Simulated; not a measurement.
# Y3Ru: a trial structure relaxed, part 3 of 3

Where does Y3Ru go from the start given, Na3As type (P6_3/mmc, No. 194)?

DFT PBE, scalar-relativistic, plane waves, PAW. Earlier steps stand in the parts before.

## (4) Full relaxation


Contents of input.yaml:

```yaml
crystal:
  lattice:
    - [5.3056418299, 0.0, 0.0]
    - [-2.6528209149, 4.594820608, 0.0]
    - [0.0, 0.0, 8.6485729622]
  atoms:
    - { symbol: "Y", position: [0.0, 0.0, 0.25] }
    - { symbol: "Y", position: [0.0, 0.0, 0.75] }
    - { symbol: "Y", position: [0.3333333333, 0.6666666667, 0.5591431925] }
    - { symbol: "Y", position: [0.6666666667, 0.3333333333, 0.0591431925] }
    - { symbol: "Y", position: [0.3333333333, 0.6666666667, 0.9408568075] }
    - { symbol: "Y", position: [0.6666666667, 0.3333333333, 0.4408568075] }
    - { symbol: Ru, position: [0.3333333333, 0.6666666667, 0.25] }
    - { symbol: Ru, position: [0.6666666667, 0.3333333333, 0.75] }
basis:
  ecutwfc: 420
kpoints:
  mp_grid: { grid: [12, 12, 6] }
hamiltonian:
  xc: pbe
scf:
  occupations: { method: gaussian, width: 0.1 }
output:
  forces: true
  stress: true
  eigenvalues: true
relax:
  adjacent_minimum: "off"
  f_tol: 0.01
  max_steps: 80
  cell: { stress_tol: 0.05 }
```

Launch:

```console
$ dft run input.yaml --threads 1 --pin off --max-ram 2560MiB --backend cpu --events-out ev --progress --plain --runs-dir out
```

Standard output:

```text
Warning: RAYON_NUM_THREADS=1 ignored (pool sized by the plan → 1); use --threads N
[... 9 set-up lines as earlier in the session ...]
Crystal: 8 atoms, lattice volume = 210.839 Å³
Basis set: ecut = 420 eV, 4055 PW (Γ), exchange–correlation on 72×72×120 points (8 copies of the dense FFT grid, shifted against one another)
Bands: 59, of which v1, the nominal top of the filled ones, is band 49 counted from 1 (48 counted from 0)
[... 1 set-up line as earlier in the session ...]
Space group: P63/mmc (ITA 194), of the structure as read, at distance tolerance 6.0e-5 Å
k-points: 76 of 864
[... 8 set-up lines as earlier in the session ...]
SCF iter   1: F=—  HF=-34850.260368 eV  |F-HF|=—  |Δ(HF+E_count)|=         —  Δρ=3.11e-3  dr2=2.63e-2  ethr=1.77e-3  ⟨swp⟩=6.1  Hψ=15603  notcnv=0
preconditioner: auto → Kerker (q_TF=auto, 2.401 Å⁻¹)  [metal: Δε(μ)=0.017 eV  Ē_g=2.728 eV  σ=0.100 eV  W_gap=0.09  n_scr=42 (ndim 8)  ℏωp=14.9 eV  f_vac=0.000  D(μ)=9.02/eV (n_scr^D=84)]
SCF iter   2: F=—  HF=-34850.265360 eV  |F-HF|=—  |Δ(HF+E_count)|=   4.99e-3  Δρ=1.85e-3  dr2=1.01e-2  ethr=2.68e-5  ⟨swp⟩=2.0  Hψ=6290  notcnv=0
SCF iter   3: F=—  HF=-34850.264565 eV  |F-HF|=—  |Δ(HF+E_count)|=   7.95e-4  Δρ=5.46e-4  dr2=1.23e-3  ethr=1.03e-5  ⟨swp⟩=2.0  Hψ=5641  notcnv=0
SCF iter   4: F=—  HF=-34850.264489 eV  |F-HF|=—  |Δ(HF+E_count)|=   7.60e-5  Δρ=1.62e-4  dr2=7.69e-5  ethr=1.26e-6  ⟨swp⟩=2.1  Hψ=5326  notcnv=0
SCF iter   5: F=—  HF=-34850.264713 eV  |F-HF|=—  |Δ(HF+E_count)|=   2.24e-4  Δρ=3.96e-5  dr2=3.28e-6  ethr=7.84e-8  ⟨swp⟩=2.1  Hψ=7400  notcnv=0
SCF iter   6: F=—  HF=-34850.264714 eV  |F-HF|=—  |Δ(HF+E_count)|=   6.27e-7  Δρ=7.61e-6  dr2=1.27e-7  ethr=3.35e-9  ⟨swp⟩=2.1  Hψ=6462  notcnv=0
SCF iter   7: F=-34850.264714 eV  HF=-34850.264714 eV  |F-HF|=1.15e-8  |Δ(HF+E_count)|=   2.04e-8  Δρ=2.46e-6  dr2=1.75e-8  ethr=1.02e-10  ⟨swp⟩=9.1  Hψ=15774  notcnv=0
SCF 1 converged in 7 iterations: F = -34850.264714 eV  dr2 = 1.75e-8
relax step   1: F+E_penalty+E_count = -34850.26471379 eV  Δ(F+E_penalty+E_count) = +0.000e0 eV  max|allowed force component| = 5.570e-2 eV/Å  Δτ_max = 0.0000 Å  P = -0.031 GPa  Ω = 210.839 Å³  (7 SCF iters, dr2 threshold 1.00e-7 eV, accepted)
Crystal: 8 atoms, lattice volume = 211.236 Å³
Basis set: ecut = 420 eV, 4079 PW (Γ), exchange–correlation on 72×72×120 points (8 copies of the dense FFT grid, shifted against one another)
[... 2 set-up lines as earlier in the session ...]
iter 1 solved again at ethr=4.59e-6 eV; its pass at ethr=3.10e-3 eV (dr2=4.50e-3 eV) is discarded
SCF iter   1: F=—  HF=-34850.267891 eV  |F-HF|=—  |Δ(HF+E_count)|=         —  Δρ=9.87e-4  dr2=4.81e-3  ethr=4.59e-6  ⟨swp⟩=2.2  Hψ=18694  notcnv=0
preconditioner: auto → Kerker (q_TF=auto, 2.400 Å⁻¹)  [metal: Δε(μ)=0.022 eV  Ē_g=2.732 eV  σ=0.100 eV  W_gap=0.12  n_scr=42 (ndim 8)  ℏωp=14.9 eV  f_vac=0.000  D(μ)=9.07/eV (n_scr^D=84)]
SCF iter   2: F=—  HF=-34850.267469 eV  |F-HF|=—  |Δ(HF+E_count)|=   4.21e-4  Δρ=3.05e-4  dr2=5.03e-4  ethr=4.59e-6  ⟨swp⟩=1.9  Hψ=4928  notcnv=0
SCF iter   3: F=—  HF=-34850.267601 eV  |F-HF|=—  |Δ(HF+E_count)|=   1.32e-4  Δρ=1.16e-4  dr2=7.48e-5  ethr=5.13e-7  ⟨swp⟩=2.0  Hψ=7544  notcnv=0
SCF iter   4: F=—  HF=-34850.267588 eV  |F-HF|=—  |Δ(HF+E_count)|=   1.27e-5  Δρ=3.92e-5  dr2=5.32e-6  ethr=7.63e-8  ⟨swp⟩=2.0  Hψ=5803  notcnv=0
iter 5 did not close the SCF: its close was put off for the readings that it lacked (scf_convergence_deferred on its scf_iter line)
SCF iter   5: F=-34850.267588 eV  HF=-34850.267588 eV  |F-HF|=6.84e-9  |Δ(HF+E_count)|=   3.91e-7  Δρ=4.96e-6  dr2=4.99e-8  ethr=5.43e-9  ⟨swp⟩=2.0  Hψ=5392  notcnv=0
SCF iter   6: F=-34850.267588 eV  HF=-34850.267588 eV  |F-HF|=5.17e-10  |Δ(HF+E_count)|=   1.27e-9  Δρ=1.27e-6  dr2=3.94e-9  ethr=5.09e-11  ⟨swp⟩=1.8  Hψ=13554  notcnv=0
SCF 2 converged in 6 iterations: F = -34850.267588 eV  dr2 = 3.94e-9
relax step   2: F+E_penalty+E_count = -34850.26758795 eV  Δ(F+E_penalty+E_count) = -2.874e-3 eV  max|allowed force component| = 2.829e-2 eV/Å  Δτ_max = 0.0037 Å  P = -0.069 GPa  Ω = 211.236 Å³  energy of the carried Pulay correction = -2.871e-5 eV  (6 SCF iters, dr2 threshold 6.06e-7 eV, accepted)
Crystal: 8 atoms, lattice volume = 210.810 Å³
Basis set: ecut = 420 eV, 4067 PW (Γ), exchange–correlation on 72×72×120 points (8 copies of the dense FFT grid, shifted against one another)
iter 1 solved again at ethr=5.93e-7 eV; its pass at ethr=3.10e-3 eV (dr2=5.81e-4 eV) is discarded
SCF iter   1: F=—  HF=-34850.268044 eV  |F-HF|=—  |Δ(HF+E_count)|=         —  Δρ=3.74e-4  dr2=6.57e-4  ethr=5.93e-7  ⟨swp⟩=2.9  Hψ=19737  notcnv=0
preconditioner: auto → Kerker (q_TF=auto, 2.401 Å⁻¹)  [metal: Δε(μ)=0.021 eV  Ē_g=2.740 eV  σ=0.100 eV  W_gap=0.12  n_scr=42 (ndim 8)  ℏωp=14.9 eV  f_vac=0.000  D(μ)=8.99/eV (n_scr^D=84)]
SCF iter   2: F=—  HF=-34850.267941 eV  |F-HF|=—  |Δ(HF+E_count)|=   1.03e-4  Δρ=2.04e-4  dr2=1.99e-4  ethr=5.93e-7  ⟨swp⟩=1.9  Hψ=4787  notcnv=0
SCF iter   3: F=—  HF=-34850.267888 eV  |F-HF|=—  |Δ(HF+E_count)|=   5.36e-5  Δρ=4.49e-5  dr2=9.44e-6  ethr=2.03e-7  ⟨swp⟩=2.0  Hψ=5799  notcnv=0
SCF iter   4: F=—  HF=-34850.268109 eV  |F-HF|=—  |Δ(HF+E_count)|=   2.21e-4  Δρ=1.26e-5  dr2=3.38e-7  ethr=9.63e-9  ⟨swp⟩=2.0  Hψ=5816  notcnv=0
iter 5 did not close the SCF: its close was put off for the readings that it lacked (scf_convergence_deferred on its scf_iter line)
SCF iter   5: F=-34850.268109 eV  HF=-34850.268109 eV  |F-HF|=2.33e-8  |Δ(HF+E_count)|=   1.79e-8  Δρ=3.68e-6  dr2=4.27e-8  ethr=3.45e-10  ⟨swp⟩=2.0  Hψ=8230  notcnv=0
SCF iter   6: F=-34850.268109 eV  HF=-34850.268109 eV  |F-HF|=2.40e-10  |Δ(HF+E_count)|=   3.50e-9  Δρ=8.78e-7  dr2=2.06e-9  ethr=4.36e-11  ⟨swp⟩=2.1  Hψ=12588  notcnv=0
SCF 3 converged in 6 iterations: F = -34850.268109 eV  dr2 = 2.06e-9
relax step   3: F+E_penalty+E_count = -34850.26810880 eV  Δ(F+E_penalty+E_count) = -5.208e-4 eV  max|allowed force component| = 1.450e-2 eV/Å  Δτ_max = 0.0039 Å  P = +0.146 GPa  Ω = 210.810 Å³  energy of the carried Pulay correction = +2.093e-6 eV  (6 SCF iters, dr2 threshold 1.91e-7 eV, accepted)
Crystal: 8 atoms, lattice volume = 211.395 Å³
Basis set: ecut = 420 eV, 4115 PW (Γ), exchange–correlation on 72×72×120 points (8 copies of the dense FFT grid, shifted against one another)
iter 1 solved again at ethr=1.07e-6 eV; its pass at ethr=3.10e-3 eV (dr2=1.05e-3 eV) is discarded
SCF iter   1: F=—  HF=-34850.268138 eV  |F-HF|=—  |Δ(HF+E_count)|=         —  Δρ=4.84e-4  dr2=1.15e-3  ethr=1.07e-6  ⟨swp⟩=3.0  Hψ=18611  notcnv=0
preconditioner: auto → Kerker (q_TF=auto, 2.400 Å⁻¹)  [metal: Δε(μ)=0.017 eV  Ē_g=2.735 eV  σ=0.100 eV  W_gap=0.09  n_scr=42 (ndim 8)  ℏωp=14.9 eV  f_vac=0.000  D(μ)=9.04/eV (n_scr^D=84)]
SCF iter   2: F=—  HF=-34850.268052 eV  |F-HF|=—  |Δ(HF+E_count)|=   8.68e-5  Δρ=1.33e-4  dr2=9.48e-5  ethr=1.07e-6  ⟨swp⟩=1.8  Hψ=4729  notcnv=0
SCF iter   3: F=—  HF=-34850.268073 eV  |F-HF|=—  |Δ(HF+E_count)|=   2.14e-5  Δρ=3.82e-5  dr2=4.39e-6  ethr=9.68e-8  ⟨swp⟩=1.9  Hψ=4888  notcnv=0
SCF iter   4: F=—  HF=-34850.268265 eV  |F-HF|=—  |Δ(HF+E_count)|=   1.92e-4  Δρ=7.62e-6  dr2=1.98e-7  ethr=4.48e-9  ⟨swp⟩=2.0  Hψ=5795  notcnv=0
iter 5 did not close the SCF: its close was put off for the readings that it lacked (scf_convergence_deferred on its scf_iter line)
SCF iter   5: F=-34850.268265 eV  HF=-34850.268265 eV  |F-HF|=1.93e-8  |Δ(HF+E_count)|=   4.17e-9  Δρ=2.91e-6  dr2=2.46e-8  ethr=2.02e-10  ⟨swp⟩=2.0  Hψ=5687  notcnv=0
SCF iter   6: F=-34850.268265 eV  HF=-34850.268265 eV  |F-HF|=3.20e-10  |Δ(HF+E_count)|=   2.07e-9  Δρ=5.14e-7  dr2=6.44e-10  ethr=2.51e-11  ⟨swp⟩=2.0  Hψ=13607  notcnv=0
SCF 4 converged in 6 iterations: F = -34850.268265 eV  dr2 = 6.44e-10
relax step   4: F+E_penalty+E_count = -34850.26826504 eV  Δ(F+E_penalty+E_count) = -1.562e-4 eV  max|allowed force component| = 1.116e-3 eV/Å  Δτ_max = 0.0008 Å  P = -0.042 GPa  Ω = 211.395 Å³  energy of the carried Pulay correction = -4.015e-5 eV  (6 SCF iters, dr2 threshold 8.52e-8 eV, accepted)
Crystal: 8 atoms, lattice volume = 211.238 Å³
iter 1 solved again at ethr=1.52e-7 eV; its pass at ethr=3.10e-3 eV (dr2=1.49e-4 eV) is discarded
SCF iter   1: F=—  HF=-34850.268100 eV  |F-HF|=—  |Δ(HF+E_count)|=         —  Δρ=1.78e-4  dr2=1.57e-4  ethr=1.52e-7  ⟨swp⟩=2.0  Hψ=19083  notcnv=0
preconditioner: auto → Kerker (q_TF=auto, 2.400 Å⁻¹)  [metal: Δε(μ)=0.018 eV  Ē_g=2.733 eV  σ=0.100 eV  W_gap=0.10  n_scr=42 (ndim 8)  ℏωp=14.9 eV  f_vac=0.000  D(μ)=9.03/eV (n_scr^D=84)]
SCF iter   2: F=—  HF=-34850.268096 eV  |F-HF|=—  |Δ(HF+E_count)|=   4.54e-6  Δρ=4.61e-5  dr2=1.17e-5  ethr=1.52e-7  ⟨swp⟩=1.9  Hψ=4896  notcnv=0
SCF iter   3: F=—  HF=-34850.268103 eV  |F-HF|=—  |Δ(HF+E_count)|=   7.80e-6  Δρ=1.62e-5  dr2=1.34e-6  ethr=1.19e-8  ⟨swp⟩=1.9  Hψ=4847  notcnv=0
SCF iter   4: F=—  HF=-34850.268305 eV  |F-HF|=—  |Δ(HF+E_count)|=   2.02e-4  Δρ=7.44e-6  dr2=1.80e-7  ethr=1.37e-9  ⟨swp⟩=2.0  Hψ=5719  notcnv=0
iter 5 did not close the SCF: its close was put off for the readings that it lacked (scf_convergence_deferred on its scf_iter line)
SCF iter   5: F=-34850.268305 eV  HF=-34850.268305 eV  |F-HF|=1.75e-10  |Δ(HF+E_count)|=   1.70e-8  Δρ=7.36e-7  dr2=1.30e-9  ethr=1.83e-10  ⟨swp⟩=2.0  Hψ=8077  notcnv=0
SCF iter   6: F=-34850.268305 eV  HF=-34850.268305 eV  |F-HF|=3.13e-10  |Δ(HF+E_count)|=  2.11e-10  Δρ=4.07e-7  dr2=4.04e-10  ethr=1.32e-12  ⟨swp⟩=2.0  Hψ=13001  notcnv=0
SCF 5 converged in 6 iterations: F = -34850.268305 eV  dr2 = 4.04e-10
relax step   5: F+E_penalty+E_count = -34850.26830489 eV  Δ(F+E_penalty+E_count) = -3.985e-5 eV  max|allowed force component| = 3.030e-6 eV/Å  Δτ_max = 0.0001 Å  P = -0.000 GPa  Ω = 211.238 Å³  energy of the carried Pulay correction = -2.887e-5 eV  (6 SCF iters, dr2 threshold 7.01e-9 eV, accepted)
[... 1 set-up line as earlier in the session ...]
iter 1 solved again at ethr=6.48e-7 eV; its pass at ethr=3.10e-3 eV (dr2=6.35e-4 eV) is discarded
SCF iter   1: F=—  HF=-34850.268114 eV  |F-HF|=—  |Δ(HF+E_count)|=         —  Δρ=1.02e-5  dr2=3.05e-8  ethr=6.48e-7  ⟨swp⟩=3.1  Hψ=26378  notcnv=0
eigensolver tolerance schedule: the retry pair's looser diagonalisation over-reported the residual by 20787.41 of it (diagonalisation noise at an unbounded share of the residual, at the tolerance the schedule requests for it); recorded, not acted on — ethr = c·dr2/N_el stays at c = 1.0e-1
SCF iter   2: F=—  HF=-34850.268322 eV  |F-HF|=—  |Δ(HF+E_count)|=   2.08e-4  Δρ=4.71e-6  dr2=5.33e-9  ethr=3.12e-11  ⟨swp⟩=3.1  Hψ=11724  notcnv=0
SCF iter   3: F=—  HF=-34850.268322 eV  |F-HF|=—  |Δ(HF+E_count)|=   7.12e-8  Δρ=1.17e-6  dr2=3.98e-10  ethr=5.44e-12  ⟨swp⟩=2.0  Hψ=8063  notcnv=0
iter 4 did not close the SCF: its close was put off for the readings that it lacked (scf_convergence_deferred on its scf_iter line)
SCF iter   4: F=-34850.268322 eV  HF=-34850.268322 eV  |F-HF|=1.31e-10  |Δ(HF+E_count)|=   5.34e-9  Δρ=2.34e-7  dr2=2.66e-11  ethr=1.00e-12  ⟨swp⟩=1.7  Hψ=4579  notcnv=0
iter 5 did not close the SCF: its close was put off for the readings that it lacked (scf_convergence_deferred on its scf_iter line)
SCF iter   5: F=-34850.268322 eV  HF=-34850.268322 eV  |F-HF|=0.00e0  |Δ(HF+E_count)|=  1.46e-10  Δρ=2.80e-8  dr2=1.51e-12  ethr=1.00e-12  ⟨swp⟩=1.0  Hψ=4484  notcnv=0
iter 6 did not close the SCF: its close was put off for the readings that it lacked (scf_convergence_deferred on its scf_iter line)
SCF iter   6: F=-34850.268322 eV  HF=-34850.268322 eV  |F-HF|=0.00e0  |Δ(HF+E_count)|=    0.00e0  Δρ=7.46e-9  dr2=1.37e-13  ethr=1.00e-12  ⟨swp⟩=1.0  Hψ=4484  notcnv=0
iter 7 did not close the SCF: its close was put off for the readings that it lacked (scf_convergence_deferred on its scf_iter line)
SCF iter   7: F=-34850.268322 eV  HF=-34850.268322 eV  |F-HF|=0.00e0  |Δ(HF+E_count)|=  7.28e-12  Δρ=1.68e-9  dr2=4.95e-15  ethr=1.00e-12  ⟨swp⟩=1.0  Hψ=4484  notcnv=0
SCF iter   8: F=-34850.268322 eV  HF=-34850.268322 eV  |F-HF|=0.00e0  |Δ(HF+E_count)|=    0.00e0  Δρ=6.41e-10  dr2=1.40e-15  ethr=1.00e-12  ⟨swp⟩=1.1  Hψ=9299  notcnv=0
SCF 6 converged in 8 iterations: F = -34850.268322 eV  dr2 = 1.40e-15
relax step   6: F+E_penalty+E_count = -34850.26832194 eV  Δ(F+E_penalty+E_count) = -1.704e-5 eV  max|allowed force component| = 1.098e-5 eV/Å  Δτ_max = 0.0000 Å  P = -0.000 GPa  Ω = 211.238 Å³  stress off target by 2.09e-3 GPa  SCF on the basis re-selected at this cell (its energy is not comparable with the rows above)  (8 SCF iters)
basis re-selected at this cell: Δ(F+E_penalty+E_count) = -1.704e-5 eV, ΔP = -0.000 GPa vs the last step (what re-selecting the basis moved, of the pressure what is left beyond the Pulay correction that the steps carried, after the strain that the cell walked since its last selection, with what the two solves' SCF thresholds leave and, on support functions, any second-order correction that the steps lacked; it is no measure of the basis error at this ecutwfc). This SCF's stress stands 2.09e-3 GPa from its target on what of the cell is left free (relax.cell.stress_tol is 5.00e-2 GPa) and its largest allowed force component is 1.10e-5 eV/Å (relax.f_tol is 1.00e-2 eV/Å): within both
SCF converged after 8 iterations
Free energy (F): -34850.268322 eV
Harris-Foulkes:  -34850.268322 eV  (|F-HF|=0.00e0)
Internal energy: -34850.223180 eV  (E = F + TS)
E sigma→0 (E₀):  -34850.245751 eV
Entropy (-TS):   -0.045142 eV (-5.643 meV/atom)
Fermi energy:    11.788011 eV
--- Per-component energies (eV) ---
  E_band       = -1021.921777
  E_kinetic    = 2866.052971
  E_local      = -7793.762018  (includes V_loc(G=0)·N_el)
  E_nonlocal   = 991.090587
  E_hartree    = 2677.720708
  E_xc         = -1421.611285
  E_vxc        = -1673.367319  (∫ρ·V_xc dr)
  E_paw        = -23876.235249  (= ΣΔE_a)
  E_vpaw       = -767.377078  (= ΣTr[D̂ρ^β])
  E_aug_tail   = -0.000333  (compensation charges beyond the density's cutoff)
  E_ewald      = -8293.478561
  E_smearing   = -0.045142  (= −TS)
  E_closure    = -0.000000  (closes the sum)
  Σ components = -34850.268322   (vs F -34850.268322, Δ=0.00e0)
--- Forces (eV/Å), atoms counted from 1 ---
  atom   1  Y      0.00000000     0.00000000     0.00000000
  atom   2  Y     -0.00000000    -0.00000000    -0.00000000
  atom   3  Y     -0.00000000     0.00000000     0.00001098
  atom   4  Y     -0.00000000    -0.00000000     0.00001098
  atom   5  Y      0.00000000     0.00000000    -0.00001098
  atom   6  Y     -0.00000000    -0.00000000    -0.00001098
  atom   7  Ru     0.00000000    -0.00000000    -0.00000000
  atom   8  Ru     0.00000000     0.00000000     0.00000000
  max |Σ_I F_I| component: 2.86e-17 eV/Å
--- Stress (GPa, compression-positive) ---
       -0.001503       0.000000       0.000000
       -0.000000      -0.001503      -0.000000
        0.000000      -0.000000       0.002094
  P = ⅓ Tr σ = -0.0003 GPa (-0.003 kbar)
--- Band table (eV; the first three rows and the last of 76) ---
  k-point 0: bands = ["-60.1063", "-60.1063", "-30.9383", "-30.9315", "-30.8199", "-30.7594", "-30.7021", "-30.6535", "-30.1741", "-30.1658", "-30.0688", "-30.0688", "-30.0687", "-30.0687", "-11.0770", "-11.0770", "-11.0114", "-10.9823", "-10.9748", "-10.9748", "-10.9703", "-10.9703", "-10.9481", "-10.9254", "-10.8373", "-10.8373", "-10.5588", "-10.5481", "-10.5442", "-10.5442", "-10.5193", "-10.5193", "6.6824", "8.5896", "9.3377", "9.4431", "9.4431", "9.5693", "9.8096", "9.8096", "10.1080", "10.1080", "10.1272", "10.3530", "10.3530", "10.7525", "10.7525", "10.8756", "11.8340", "11.8340", "12.0924", "12.0924", "12.5940", "12.5940", "13.0170", "13.0170", "13.2637", "13.6109", "13.6109"]
  k-point 1: bands = ["-60.1063", "-60.1063", "-30.9383", "-30.9325", "-30.8187", "-30.7711", "-30.6897", "-30.6522", "-30.1746", "-30.1675", "-30.0688", "-30.0688", "-30.0687", "-30.0687", "-11.0738", "-11.0738", "-11.0131", "-11.0017", "-11.0017", "-10.9863", "-10.9417", "-10.9417", "-10.9312", "-10.9131", "-10.8429", "-10.8429", "-10.5706", "-10.5613", "-10.5422", "-10.5422", "-10.5207", "-10.5207", "6.7642", "8.3082", "9.3963", "9.4416", "9.4416", "9.7129", "9.7129", "9.8974", "10.1502", "10.1909", "10.1909", "10.3504", "10.3504", "10.8223", "10.8223", "10.8718", "11.7469", "11.7469", "12.1701", "12.1701", "12.6600", "12.6600", "12.9302", "12.9302", "13.0468", "13.5578", "13.5578"]
  k-point 2: bands = ["-60.1063", "-60.1063", "-30.9380", "-30.9347", "-30.8144", "-30.7901", "-30.6698", "-30.6513", "-30.1754", "-30.1712", "-30.0688", "-30.0688", "-30.0688", "-30.0688", "-11.0641", "-11.0641", "-11.0273", "-11.0273", "-11.0118", "-10.9952", "-10.9109", "-10.9109", "-10.8966", "-10.8873", "-10.8588", "-10.8588", "-10.5967", "-10.5914", "-10.5370", "-10.5370", "-10.5247", "-10.5247", "7.0005", "7.8240", "9.4486", "9.4486", "9.5779", "9.5779", "9.6241", "10.1209", "10.2810", "10.2810", "10.3420", "10.3420", "10.4191", "10.8919", "11.0238", "11.0238", "11.5527", "11.5527", "12.3217", "12.3217", "12.6307", "12.7320", "12.7320", "12.8553", "12.8553", "12.9538", "13.3881"]
  k-point 75: bands = ["-60.1063", "-60.1063", "-30.9349", "-30.9349", "-30.7874", "-30.7874", "-30.6819", "-30.6819", "-30.1752", "-30.1752", "-30.0677", "-30.0677", "-30.0628", "-30.0628", "-11.1460", "-11.1460", "-11.0677", "-11.0677", "-11.0448", "-11.0448", "-10.9106", "-10.9106", "-10.8634", "-10.8634", "-10.7229", "-10.7229", "-10.6404", "-10.6404", "-10.5366", "-10.5366", "-10.4840", "-10.4840", "9.2663", "9.2663", "9.3034", "9.3034", "9.4502", "9.4502", "9.4891", "9.4891", "9.7224", "9.7224", "10.1493", "10.1493", "10.8725", "10.8725", "10.9531", "10.9531", "11.8373", "11.8373", "12.3368", "12.3368", "12.4913", "12.4913", "12.8826", "12.8826", "13.0702", "13.0702", "13.3701"]
--- Relaxed structure (5 steps of the walk, 5 accepted, 1 SCFs on fresh bases) ---
  F+E_penalty+E_count = -34850.26832194 eV   max|allowed force component| = 1.098e-5 eV/Å   (the final SCF, on the basis selected at the relaxed cell)
  cell:  # Å, volume = 211.2384 Å³
    - [5.325742207416278, -2.8976966023824187e-11, -6.8673327524222666e-34]
    - [-2.6628711036830444, 4.612228045643999, 2.3319899323402282e-33]
    - [-1.1194240069076006e-33, 3.743074023097289e-33, 8.599671395280968]
  atoms:
    - { symbol: Y, position: [-8.93889712879163e-34, -1.1686055379634483e-33, 0.25] }
    - { symbol: Y, position: [5.7935910254028175e-34, 9.550997998477491e-34, 0.75] }
    - { symbol: Y, position: [0.33333333333333337, 0.6666666666666666, 0.5583730122651873] }
    - { symbol: Y, position: [0.6666666666666667, 0.3333333333333333, 0.058373012265187284] }
    - { symbol: Y, position: [0.33333333333333337, 0.6666666666666666, 0.9416269877348128] }
    - { symbol: Y, position: [0.6666666666666667, 0.3333333333333333, 0.4416269877348127] }
    - { symbol: Ru, position: [0.33333333333333337, 0.6666666666666666, 0.25] }
    - { symbol: Ru, position: [0.6666666666666667, 0.3333333333333333, 0.75] }
```

Wall time 5.7 min (1 thread of Arm Neoverse V2, shared host); peak memory 0.89 GiB.

Relaxation path:

| step | E - E(step 1) (eV/cell) | largest force component (eV/Å) | pressure (GPa) | volume (Å³) |
| --- | --- | --- | --- | --- |
| 1 | 0.0000 | 0.0557 | -0.03 | 210.84 |
| 2 | -0.0029 | 0.0283 | -0.07 | 211.24 |
| 3 | -0.0034 | 0.0145 | 0.15 | 210.81 |
| 4 | -0.0036 | 0.0011 | -0.04 | 211.39 |
| 5 | -0.0036 | 0.0000 | 0.00 | 211.24 |
| 6 | -0.0036 | 0.0000 | 0.00 | 211.24 |

Step 1 is the start. Step 6 repeats the geometry before it on a plane-wave basis chosen anew for that cell, so its energy need not be comparable with the rows above.

|  | before | after | change |
| --- | --- | --- | --- |
| a (Å) | 5.306 | 5.326 | +0.4 % |
| b (Å) | 5.306 | 5.326 | +0.4 % |
| c (Å) | 8.649 | 8.600 | -0.6 % |
| volume (Å³/atom) | 26.35 | 26.40 | +0.2 % |
| shortest distance (Å) | 2.674 | 2.652 | -0.8 % |
| space group (0.01 Å) | P6_3/mmc | P6_3/mmc | same |

The run keeps the 24 symmetry operations of the start, so it could not have lowered the symmetry.

## (5) Results

The summary covers parts 1 to 3. Changes of volume or cell count from the first structure of part 1.

Formation energies count from the elements, computed with the same settings in runs not shown here.

| quantity | value |
| --- | --- |
| cell | a = 5.326 Å, b = 5.326 Å, c = 8.600 Å, α = 90.00°, β = 90.00°, γ = 120.00° |
| space group | P6_3/mmc (No. 194) |
| volume | 26.40 Å³/atom |
| gap on the mesh | none (metal) |
| formation energy from the elements | -0.106 eV/atom |

**Reading.** The space group stayed P6_3/mmc, and from the first guess the volume went from 28.97 to 26.40 Å³/atom. With -0.11 eV/atom it lies under the elements, which doesn't yet make it stable against other compounds of them.
